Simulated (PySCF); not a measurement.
# C₄H₈Cu₂O₁₀ (triplet): open-shell or spin-flip excitations

Aim: compute the open-shell or spin-flip excitations of C₄H₈Cu₂O₁₀ (triplet).

Computed with PySCF 2.14.0 and routines of our own; the level stands in each step. Atoms count from 0.

## (1) The starting structure

24 atoms, charge 0, multiplicity 3; geometry from: GFN2-xTB.

## (2) Open-shell or spin-flip excitations: unrestricted TDA B3LYP/def2-SVP Cu:def2-TZVP

The job: settings as JSON, then the geometry in Å.

```
{"job": {"kind": "uabs", "xc": "B3LYP", "basis": {"default": "def2-SVP", "Cu": "def2-TZVP"}, "nstates": 15, "tda": true, "pol": false}, "charge": 0, "multiplicity": 3}
Cu     0.344950    -1.135890     0.746280
O      1.318200    -2.428340     2.257550
Cu    -0.302520     1.106830    -0.803830
O     -1.405730     2.483290    -2.142930
O     -0.033290    -2.064310    -1.003980
C     -0.417860    -1.491720    -2.033610
H     -0.600550    -2.162030    -2.902640
O     -0.634030    -0.287180    -2.247780
O      0.639100     0.359200     2.164710
C      0.427570     1.557950     1.920810
H      0.603700     2.250520     2.774020
O      0.053470     2.107820     0.874390
O      2.228310    -0.738270     0.105180
C      2.448430     0.189040    -0.692070
H      3.511680     0.298380    -1.000620
O      1.670940     1.012750    -1.194650
O     -1.588330    -1.123290     1.186940
C     -2.384530    -0.301970     0.708460
H     -3.439980    -0.429850     1.037130
O     -2.189930     0.637540    -0.079680
H      2.213750    -2.369830     1.905360
H      1.258060    -1.809560     2.994660
H     -2.248980     2.452790    -1.676680
H     -1.472440     1.886120    -2.897030
```

Method: unrestricted TDA B3LYP/def2-SVP Cu:def2-TZVP, vertical, gas phase, core orbitals frozen in the response.

Command:

```
OMP_NUM_THREADS=4 python excited_run.py task.json out
```

This one command runs all jobs of the session in turn.

Standard output:

```text
coarse grid: 107176 points
cycle   1  E = -4177.2718021017  dE =  1.416e+01  |g| = 6.964e+00  |ddm| = 4.369e+00
cycle   2  E = -4111.5718676287  dE =  6.570e+01  |g| = 1.690e+01  |ddm| = 1.495e+01
cycle   3  E = -4183.0827723908  dE = -7.151e+01  |g| = 6.282e+00  |ddm| = 1.323e+01
cycle   4  E = -4186.5842595658  dE = -3.501e+00  |g| = 3.275e+00  |ddm| = 2.060e+00
cycle   5  E = -4187.9487046116  dE = -1.364e+00  |g| = 2.429e+00  |ddm| = 3.090e+00
cycle   6  E = -4187.8535222827  dE =  9.518e-02  |g| = 2.392e+00  |ddm| = 2.506e+00
cycle   7  E = -4186.2830907256  dE =  1.570e+00  |g| = 3.596e+00  |ddm| = 2.019e+00
cycle   8  E = -4190.0934910539  dE = -3.810e+00  |g| = 3.624e-01  |ddm| = 1.916e+00
cycle   9  E = -4190.1022991297  dE = -8.808e-03  |g| = 3.982e-01  |ddm| = 5.547e-01
cycle  10  E = -4190.1491257456  dE = -4.683e-02  |g| = 1.825e-01  |ddm| = 2.932e-01
cycle  11  E = -4190.1541856767  dE = -5.060e-03  |g| = 1.213e-01  |ddm| = 8.252e-02
cycle  12  E = -4190.1570585997  dE = -2.873e-03  |g| = 6.049e-02  |ddm| = 6.952e-02
cycle  13  E = -4190.1579903115  dE = -9.317e-04  |g| = 3.325e-02  |ddm| = 6.864e-02
cycle  14  E = -4190.1583514700  dE = -3.612e-04  |g| = 1.549e-02  |ddm| = 3.298e-02
cycle  15  E = -4190.1584522145  dE = -1.007e-04  |g| = 6.661e-03  |ddm| = 1.574e-02
cycle  16  E = -4190.1584710436  dE = -1.883e-05  |g| = 6.264e-03  |ddm| = 8.574e-03
cycle  17  E = -4190.1584830332  dE = -1.199e-05  |g| = 2.939e-03  |ddm| = 4.393e-03
cycle  18  E = -4190.1584947333  dE = -1.170e-05  |g| = 1.671e-03  |ddm| = 6.016e-03
cycle  19  E = -4190.1585071908  dE = -1.246e-05  |g| = 2.136e-03  |ddm| = 1.132e-02
cycle  20  E = -4190.1585075428  dE = -3.520e-07  |g| = 1.187e-03  |ddm| = 1.686e-03
final grid: 225968 points
cycle  21  E = -4190.1585940676  dE = -9.085e-07  |g| = 2.291e-03  |ddm| = 4.630e-03
cycle  22  E = -4190.1585861513  dE =  7.916e-06  |g| = 5.362e-03  |ddm| = 5.473e-03
cycle  23  E = -4190.1585970986  dE = -1.095e-05  |g| = 5.207e-04  |ddm| = 3.722e-03
cycle  24  E = -4190.1585973898  dE = -2.912e-07  |g| = 4.103e-04  |ddm| = 7.354e-04
cycle  25  E = -4190.1585979211  dE = -5.313e-07  |g| = 4.173e-04  |ddm| = 1.850e-03
cycle  26  E = -4190.1585982742  dE = -3.531e-07  |g| = 1.414e-04  |ddm| = 2.463e-03
cycle  27  E = -4190.1585982880  dE = -1.381e-08  |g| = 5.144e-05  |ddm| = 3.588e-04
cycle  28  E = -4190.1585982898  dE = -1.819e-09  |g| = 3.052e-05  |ddm| = 1.092e-04
cycle  29  E = -4190.1585982906  dE = -7.631e-10  |g| = 1.192e-05  |ddm| = 5.195e-05
converged SCF energy = -4190.1585982906

<S^2> of the reference = 2.0041 (exact 2.0000)

Excitations
state   eV       nm        f      <S^2>   main configurations
  1   1.2226   1014.1   0.00010   2.005   H-5b->Lb 0.32, Hb->Lb 0.27, H-10b->L+1b 0.10  MC
  2   1.3976    887.1   0.00236   2.004   Hb->L+1b 0.20, H-10b->Lb 0.16, H-5b->L+1b 0.16, H-1b->Lb 0.11  MC
  3   1.6089    770.6   0.00104   2.005   H-14b->Lb 0.21, H-5b->Lb 0.20, Hb->Lb 0.15, H-15b->L+1b 0.14  MC
  4   1.6647    744.8   0.00179   2.005   H-1b->Lb 0.23, H-15b->Lb 0.16, H-16b->Lb 0.11, H-2b->L+1b 0.11  MC
  5   1.6942    731.8   0.00458   2.005   H-6b->Lb 0.24, H-18b->L+1b 0.14, H-17b->Lb 0.13, H-2b->Lb 0.13  MC
  6   1.7074    726.2   0.00458   2.005   H-3b->Lb 0.15, H-16b->Lb 0.15, H-5b->L+1b 0.13, H-15b->Lb 0.12  MC
  7   1.7164    722.4   0.00386   2.005   H-6b->Lb 0.21, H-17b->Lb 0.14, H-18b->L+1b 0.12, H-2b->Lb 0.10  MC
  8   1.8326    676.5   0.00000   2.004   H-18b->Lb 0.46, H-6b->L+1b 0.30, H-21b->L+1b 0.17  MC
  9   2.9771    416.5   0.00000   2.008   H-4b->Lb 0.70, H-3b->Lb 0.28  LMCT
 10   3.2368    383.0   0.00048   2.008   Hb->Lb 0.34, H-1b->Lb 0.16, H-1b->L+1b 0.13  LMCT
 11   3.2447    382.1   0.00063   2.008   H-1b->Lb 0.42, Hb->L+1b 0.12, Hb->Lb 0.12  LMCT
 12   3.3017    375.5   0.00354   2.008   H-2b->Lb 0.49, H-8b->Lb 0.14  LMCT
 13   3.3145    374.1   0.00235   2.008   H-3b->Lb 0.42, H-4b->Lb 0.18, H-7b->Lb 0.11  LMCT
 14   3.4583    358.5   0.00002   2.009   H-4b->L+1b 0.68, H-3b->L+1b 0.29  LMCT
 15   3.5825    346.1   0.01404   2.008   H-7b->Lb 0.59, Hb->L+1b 0.28  LMCT
```

Wall time 7.9 min (4 threads of Arm Neoverse V1, shared host); peak memory 2.4 GiB.

From this job:

```tsv
quantity	value
⟨S²⟩	2.004
```

Löwdin spin populations:

Cu0 0.68; O1 0.00; Cu2 0.68; O3 0.00; O4 0.07; C5 0.00; H6 0.01; O7 0.07; O8 0.07; C9 0.00; H10 0.01; O11 0.08; O12 0.07; C13 0.00; H14 0.01; O15 0.07; O16 0.08; C17 0.00; H18 0.01; O19 0.07; H20 0.00; H21 0.00; H22 0.00; H23 0.00

## (3) Open-shell or spin-flip excitations: unrestricted TDA HSE06/6-31G

Settings changed since step 2:

```diff
@@ -1,2 +1,2 @@
-{"job": {"kind": "uabs", "xc": "B3LYP", "basis": {"default": "def2-SVP", "Cu": "def2-TZVP"}, "nstates": 15, "tda": true, "pol": false}, "charge": 0, "multiplicity": 3}
+{"job": {"kind": "uabs", "xc": "HSE06", "basis": "6-31G", "nstates": 4, "tda": true}, "charge": 0, "multiplicity": 3}
 Cu     0.344950    -1.135890     0.746280
```

Method: unrestricted TDA HSE06/6-31G, vertical, gas phase, core orbitals frozen in the response.

Standard output:

```text
coarse grid: 107176 points
cycle   1  E = -4183.1081915140  dE =  7.069e+00  |g| = 4.152e+00  |ddm| = 4.187e+00
cycle   2  E = -4171.1250655032  dE =  1.198e+01  |g| = 6.849e+00  |ddm| = 8.469e+00
cycle   3  E = -4187.9425981825  dE = -1.682e+01  |g| = 1.410e+00  |ddm| = 7.428e+00
cycle   4  E = -4188.2720279709  dE = -3.294e-01  |g| = 7.556e-01  |ddm| = 1.168e+00
cycle   5  E = -4188.4702291269  dE = -1.982e-01  |g| = 3.038e-01  |ddm| = 8.220e-01
cycle   6  E = -4188.4911798502  dE = -2.095e-02  |g| = 2.362e-01  |ddm| = 3.846e-01
cycle   7  E = -4188.5060640308  dE = -1.488e-02  |g| = 1.348e-01  |ddm| = 1.684e-01
cycle   8  E = -4188.5098083866  dE = -3.744e-03  |g| = 8.376e-02  |ddm| = 7.067e-02
cycle   9  E = -4188.5112741097  dE = -1.466e-03  |g| = 3.193e-02  |ddm| = 6.729e-02
cycle  10  E = -4188.5116218511  dE = -3.477e-04  |g| = 9.688e-03  |ddm| = 3.200e-02
cycle  11  E = -4188.5116567328  dE = -3.488e-05  |g| = 2.775e-03  |ddm| = 1.080e-02
cycle  12  E = -4188.5116595896  dE = -2.857e-06  |g| = 1.479e-03  |ddm| = 3.515e-03
final grid: 225968 points
cycle  13  E = -4188.5117033896  dE =  2.324e-06  |g| = 3.355e-03  |ddm| = 4.888e-03
cycle  14  E = -4188.5116818593  dE =  2.153e-05  |g| = 8.272e-03  |ddm| = 8.977e-03
cycle  15  E = -4188.5117077515  dE = -2.589e-05  |g| = 5.674e-04  |ddm| = 6.497e-03
cycle  16  E = -4188.5117080064  dE = -2.550e-07  |g| = 2.134e-04  |ddm| = 6.214e-04
cycle  17  E = -4188.5117081112  dE = -1.048e-07  |g| = 1.342e-04  |ddm| = 3.823e-04
cycle  18  E = -4188.5117082350  dE = -1.238e-07  |g| = 1.314e-04  |ddm| = 9.461e-04
cycle  19  E = -4188.5117083108  dE = -7.580e-08  |g| = 6.327e-05  |ddm| = 1.092e-03
cycle  20  E = -4188.5117083178  dE = -7.029e-09  |g| = 2.770e-05  |ddm| = 2.787e-04
cycle  21  E = -4188.5117084111  dE = -9.323e-08  |g| = 1.788e-05  |ddm| = 1.409e-04
cycle  22  E = -4188.5117083198  dE =  9.122e-08  |g| = 7.961e-06  |ddm| = 4.198e-05
cycle  23  E = -4188.5117083201  dE = -2.537e-10  |g| = 8.742e-06  |ddm| = 4.090e-05
converged SCF energy = -4188.5117083201

Static polarisability (au): isotropic 103.520, principal 99.263 103.867 107.430

<S^2> of the reference = 2.0028 (exact 2.0000)

Excitations
state   eV       nm        f      <S^2>   main configurations
  1   1.0764   1151.8   0.00003   2.003   Hb->Lb 0.47, H-2b->Lb 0.12, H-11b->L+1b 0.11  MC
  2   1.2179   1018.0   0.00076   2.003   Hb->L+1b 0.36, H-11b->Lb 0.12, H-1b->Lb 0.10, H-7b->Lb 0.10  MC
  3   1.3785    899.4   0.00044   2.003   H-2b->Lb 0.25, H-13b->Lb 0.22, H-14b->L+1b 0.17, H-1b->L+1b 0.12  MC
  4   1.4142    876.7   0.00084   2.003   H-14b->Lb 0.23, H-2b->L+1b 0.22, H-1b->Lb 0.16, H-13b->L+1b 0.12  MC
```

Run time: 4 min. Hardware: 4 threads of Arm Neoverse V1, shared host; peak memory 1.7 GiB.

Key values:

```tsv
quantity	value
⟨S²⟩	2.003
```

## (4) Outcome

| quantity | value |
| --- | --- |
| lowest and brightest state of nearly pure spin, of 15 (step 2, unrestricted TDA B3LYP/def2-SVP Cu:def2-TZVP) | 1.22 eV; 3.58 eV, f = 0.014 |
| lowest and brightest state of nearly pure spin, of 4 (step 3, unrestricted TDA HSE06/6-31G) | 1.08 eV; 1.41 eV, f = 0.001 |

In words: The lowest state of nearly pure spin runs from 1.08 to 1.22 eV over the runs. The geometry comes from tight binding, which is rough for metal atoms, and these values hang on it.
